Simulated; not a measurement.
Debugging a single point in a Gaussian basis of CH4BClSi, SMILES ClC1B[SiH2]1 (unnamed code through its Python package).

`ch4bclsi.xyz`
```text
8

Cl   -2.03830    0.75170   -0.47450
C    -0.32880    0.57510   -0.58530
B     0.33650    0.68440    0.81190
Si    0.26510   -1.06860   -0.19930
H     0.21740    1.07930   -1.42660
H     0.71880    1.32470    1.76260
H     1.58460   -1.49020   -0.54270
H    -0.66320   -1.91370    0.59800
```

Script `ch4bclsi.py`:
```python
"""Electronic structure of the CH4BClSi molecule."""

import dft as az
import numpy as np
import pandas as pd


def main() -> None:
    geometry = az.Crystal.molecule_from_extxyz("ch4bclsi.xyz")

    base = geometry.calculation()
    base = base.basis("6-31G*")
    base = base.functional("CAM-B3LYP")
    base = base.forces()
    out = base.run(threads=1)
    report = out.report

    for key in ("converged", "free_energy_ev", "reference_energy_ev", "n_frozen", "n_occupied", "n_virtual"):
        print(f"{key:22s} {report[key]}")

    symbols = [site.symbol for site in geometry.cartesian_sites]
    print("forces (eV/A)")
    for symbol, f in zip(symbols, report["forces_ev_ang"]):
        print(f"  {symbol:2s} {f[0]:9.4f} {f[1]:9.4f} {f[2]:9.4f}")

    charges = report["charge_distribution"]
    table = pd.DataFrame({"atom": symbols, "mulliken": charges["mulliken_charges_e"], "lowdin": charges["lowdin_charges_e"]})
    print(table.round(3).to_string())
    print("dipole (e A):", np.round(charges["dipole_moment_e_ang"], 4) + 0.0)


if __name__ == "__main__":
    main()
```

```console
$ python ch4bclsi.py
Traceback (most recent call last):
  File "ch4bclsi.py", line 33, in <module>
    main()
    ~~~~^^
  File "ch4bclsi.py", line 12, in main
    base = base.basis("6-31G*")
  ...
dft.errors.InputError: .basis: cutoff (an energy: a number in eV, or e.g. 30 * az.Ry) is a number, got '6-31G*'
$ echo $?
1
```
(Library frames cut from the traceback.)

Why does it end like this?

The fault: the basis name must go under gaussian=. The change:

```diff
--- before
+++ after
@@ -11,3 +11,3 @@
     base = geometry.calculation()
-    base = base.basis("6-31G*")
+    base = base.basis(gaussian="6-31G*")
     base = base.functional("CAM-B3LYP")
```

After the fix:

```console
$ python ch4bclsi.py
converged              True
free_energy_ev         -22173.636728227128
reference_energy_ev    -22173.636728227128
n_frozen               0
n_occupied             [23, 23]
n_virtual              [53, 53]
forces (eV/A)
  Cl   -1.8015    0.5757   -0.2916
  C     1.3251    2.2714   -1.0179
  B     0.8923   -0.8704    0.1536
  Si    0.1520   -1.2915    2.4293
  H    -0.8474   -0.1206    0.5550
  H    -0.5983    0.0753   -0.6462
  H     0.7765   -0.4888   -0.6665
  H     0.1013   -0.1510   -0.5158
  atom  mulliken  lowdin
0   Cl    -0.008   0.234
1    C    -0.495  -0.410
2    B     0.165  -0.139
3   Si     0.113   0.096
4    H     0.213   0.190
5    H     0.033   0.056
6    H    -0.009  -0.016
7    H    -0.012  -0.011
dipole (e A): [ 0.2611 -0.003  -0.1407]
```

Caveats:
- Total energies depend on the basis set; only differences at equal settings carry meaning.
- The geometry is a force-field or estimated start, not a minimum of this method, and the basis set is short of its limit.
- The Löwdin charges here are taken after orthogonalising the functions within each atom; they differ from plain Löwdin charges, and their signs can be unphysical.
- The whole script took 4.9 s on 1 thread of Arm Neoverse V1, on a shared host, peak memory 0.27 GiB.
